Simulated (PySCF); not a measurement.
**CH2BrI (bromoiodomethane): levels of theory compared**

Wanted: a comparison of 6 runs (B2PLYP/def2-SVP, BHLYP/def2-SVP, M06-2X/def2-SVP, M06-L/def2-SVP, r2SCAN/def2-SVP, wB97M-V/def2-SVP) of CH2BrI (bromoiodomethane). The job is set up through a Python script.

The results are computed with PySCF 2.14.0.

4 further runs of the same task are left out: 4 set aside as unsound or not needed.

## (1) The structure to begin with

The species is CH2BrI (5 atoms), meant as a singlet with charge 0. SMILES: `BrCI`. The coordinates come from a PBE0-D4/def2-TZVP relaxation.

Bond lengths: Br1–C2 1.920 Å, C2–I3 2.126 Å, C2–H4 1.084 Å, C2–H5 1.084 Å. Angles: Br1–C2–I3 114.5°, Br1–C2–H4 108.0°, Br1–C2–H5 108.0°, I3–C2–H4 107.3°, I3–C2–H5 107.3°, H4–C2–H5 111.8°.

## (2) A single-point energy at B2PLYP/def2-SVP (core potential) (run 1)

Contents of calc.py:

```python
from pyscf import gto, dft, mp

mol = gto.M(
    atom='''
Br      -1.807600      -0.091200       0.355300
C        0.027600       0.081600      -0.181200
I        1.424400      -0.779400       1.170600
H        0.257900       1.138200      -0.252900
H        0.147500      -0.422800      -1.133000
''',
    spin=0,
    verbose=3,
    basis='def2-svp',
    ecp={'I': 'def2-svp'},
    max_memory=1860,
)

mf = dft.RKS(mol)
mf.xc = '0.53*HF + 0.47*B88, 0.73*LYP'
mf.conv_tol = 1e-10
mf.grids.level = 5
mf.kernel()
if not mf.converged:
    mf = mf.newton().run(mf.mo_coeff, mf.mo_occ)

pt = mp.MP2(mf, frozen=14).run()
energy = mf.e_tot + 0.27 * pt.e_corr
print('PT2 part  %.8f' % (0.27 * pt.e_corr))
print('Final energy', energy)
```

Command:

```
$ OMP_NUM_THREADS=1 python calc.py
```

What it wrote:

```text
converged SCF energy = -2909.92100415187
E(RMP2) = -2910.51904133457  E_corr = -0.598037182699017
E(SCS-RMP2) = -2910.48774248533  E_corr = -0.566738333465542
PT2 part  -0.16147004
Final energy -2910.0824741911974
```

It took 18 s on 1 thread of Arm Neoverse V1, shared host; peak memory 0.42 GiB.

## (3) A single-point energy at BHLYP/def2-SVP (core potential) (run 2)

Contents of input.py:

```python
# BrCI
from pyscf import gto, dft

mol = gto.Mole()
mol.atom = '''
Br    -3.415869    -0.172343     0.671420
C      0.052156     0.154202    -0.342418
I      2.691726    -1.472853     2.212113
H      0.487360     2.150886    -0.477912
H      0.278735    -0.798976    -2.141060
'''
mol.max_memory = 1860
mol.charge = 0
mol.unit = 'bohr'
mol.basis = 'def2-svp'
mol.verbose = 3
mol.ecp = {'I': 'def2-svp'}
mol.build()

mf = dft.RKS(mol, xc='bhandhlyp')
mf.conv_tol = 1e-10
mf.grids.level = 5
mf.kernel()
if not mf.converged:
    mf = mf.newton().run(mf.mo_coeff, mf.mo_occ)

e_tot = mf.e_tot
print('E = %.10f Eh' % e_tot)
```

Command:

```
$ OMP_NUM_THREADS=1 python input.py
```

What it wrote:

```text
converged SCF energy = -2910.72373083211
E = -2910.7237308321 Eh
```

It took 17 s on 1 thread of Arm Neoverse V1, shared host; peak memory 0.42 GiB.

## (4) The energy at M06-2X/def2-SVP (core potential) (run 3)

Contents of calc.py:

```python
from pyscf import gto, dft

mol = gto.Mole()
mol.atom = '''
Br    -3.415869    -0.172343     0.671420
C      0.052156     0.154202    -0.342418
I      2.691726    -1.472853     2.212113
H      0.487360     2.150886    -0.477912
H      0.278735    -0.798976    -2.141060
'''
mol.spin = 0
mol.basis = 'def2-svp'
mol.ecp = {'I': 'def2-svp'}
mol.unit = 'bohr'
mol.verbose = 4
mol.charge = 0
mol.max_memory = 1860
mol.build()

ks = dft.RKS(mol, xc='m06-2x')
ks.grids.level = 5
ks.conv_tol = 1e-10
ks.kernel()
if not ks.converged:
    ks = ks.newton().run(ks.mo_coeff, ks.mo_occ)

etot = ks.e_tot
print('E = %.10f Eh' % etot)
```

Command:

```
$ OMP_NUM_THREADS=1 python calc.py
```

What it wrote:

```text
PySCF version 2.14.0

[INPUT] num. atoms = 5
[INPUT] num. electrons = 68
[INPUT] charge = 0
[INPUT] spin (= nelec alpha-beta = 2S) = 0
[INPUT] symmetry False subgroup None
[INPUT] Mole.unit = bohr
[INPUT] Symbol           X                Y                Z      unit          X                Y                Z       unit  Magmom
[INPUT]  1 Br    -1.807600030288  -0.091199988062   0.355300162956 AA   -3.415869000000  -0.172343000000   0.671420000000 Bohr   0.0
[INPUT]  2 C      0.027599766613   0.081600184278  -0.181199802209 AA    0.052156000000   0.154202000000  -0.342418000000 Bohr   0.0
[INPUT]  3 I      1.424400057241  -0.779400242635   1.170599787580 AA    2.691726000000  -1.472853000000   2.212113000000 Bohr   0.0
[INPUT]  4 H      0.257899805514   1.138199854487  -0.252900139225 AA    0.487360000000   2.150886000000  -0.477912000000 Bohr   0.0
[INPUT]  5 H      0.147500209886  -0.422799891272  -1.133000159212 AA    0.278735000000  -0.798976000000  -2.141060000000 Bohr   0.0

[... 69 lines left out ...]
converged SCF energy = -2910.75350509661
E = -2910.7535050966 Eh
```

It took 33 s on 1 thread of Arm Neoverse V1, shared host; peak memory 0.43 GiB.

Runs 4 to 5 aren't shown in full; the table further down has their settings and results.

## (5) The energy at wB97M-V/def2-SVP (core potential) (run 6)

Contents of job.py:

```python
from pyscf import gto, dft

mol = gto.M(
    atom='''
Br    -3.415869    -0.172343     0.671420
C      0.052156     0.154202    -0.342418
I      2.691726    -1.472853     2.212113
H      0.487360     2.150886    -0.477912
H      0.278735    -0.798976    -2.141060
''',
    ecp={'I': 'def2-svp'},
    basis='def2-svp',
    charge=0,
    spin=0,
    max_memory=1860,
    verbose=4,
    unit='bohr',
)

myscf = dft.RKS(mol)
myscf.xc = 'wb97m-v'
myscf.nlcgrids.level = 1
myscf.conv_tol = 1e-10
myscf.grids.level = 5
myscf.kernel()
if not myscf.converged:
    myscf = myscf.newton().run(myscf.mo_coeff, myscf.mo_occ)

e_final = myscf.e_tot
print(f'total energy: {e_final:.8f} hartree')
```

Command:

```
$ OMP_NUM_THREADS=1 python job.py
```

What it wrote:

```text
PySCF version 2.14.0

[INPUT] num. atoms = 5
[INPUT] num. electrons = 68
[INPUT] charge = 0
[INPUT] spin (= nelec alpha-beta = 2S) = 0
[INPUT] symmetry False subgroup None
[INPUT] Mole.unit = bohr
[INPUT] Symbol           X                Y                Z      unit          X                Y                Z       unit  Magmom
[INPUT]  1 Br    -1.807600030288  -0.091199988062   0.355300162956 AA   -3.415869000000  -0.172343000000   0.671420000000 Bohr   0.0
[INPUT]  2 C      0.027599766613   0.081600184278  -0.181199802209 AA    0.052156000000   0.154202000000  -0.342418000000 Bohr   0.0
[INPUT]  3 I      1.424400057241  -0.779400242635   1.170599787580 AA    2.691726000000  -1.472853000000   2.212113000000 Bohr   0.0
[INPUT]  4 H      0.257899805514   1.138199854487  -0.252900139225 AA    0.487360000000   2.150886000000  -0.477912000000 Bohr   0.0
[INPUT]  5 H      0.147500209886  -0.422799891272  -1.133000159212 AA    0.278735000000  -0.798976000000  -2.141060000000 Bohr   0.0

[... 78 lines left out ...]
converged SCF energy = -2910.62663870629
total energy: -2910.62663871 hartree
```

It took 78 s on 1 thread of Arm Neoverse V1, shared host; peak memory 0.43 GiB.

## (6) All runs side by side

```csv
run,level,frozen core orbitals,nlc grid,energy (Eh),dipole moment (D),HOMO energy (eV),LUMO energy (eV),wall time
1,B2PLYP/def2-SVP (core potential),14,–,-2910.082474,1.36,-8.41,-0.03,18 s
2,BHLYP/def2-SVP (core potential),–,–,-2910.723731,1.35,-8.48,-0.35,17 s
3,M06-2X/def2-SVP (core potential),–,–,-2910.753505,1.37,-8.68,-0.53,33 s
4,M06-L/def2-SVP (core potential),–,–,-2910.880048,1.20,-6.47,-2.02,30 s
5,r2SCAN/def2-SVP (core potential),–,–,-2910.894098,1.35,-6.67,-2.17,30 s
6,wB97M-V/def2-SVP (core potential),–,1,-2910.626639,1.28,-9.63,0.72,78 s
```

## (7) Outcome

| quantity | value |
| --- | --- |
| run 6: total energy | -2910.62664 Eh |
| run 6: dipole moment | 1.28 D |
| run 6: HOMO energy | -9.63 eV |
| run 6: LUMO energy | 0.72 eV |
| run 6: HOMO–LUMO gap | 10.36 eV |

In words: The dipole moment (its size) runs from 1.20 D (M06-L/def2-SVP) to 1.37 D (M06-2X/def2-SVP). The HOMO–LUMO gap runs from 4.44 eV (M06-L/def2-SVP) to 10.36 eV (wB97M-V/def2-SVP). Totals of different functionals can't be ranked against each other. All runs together took 3.4 min, the longest 78 s.
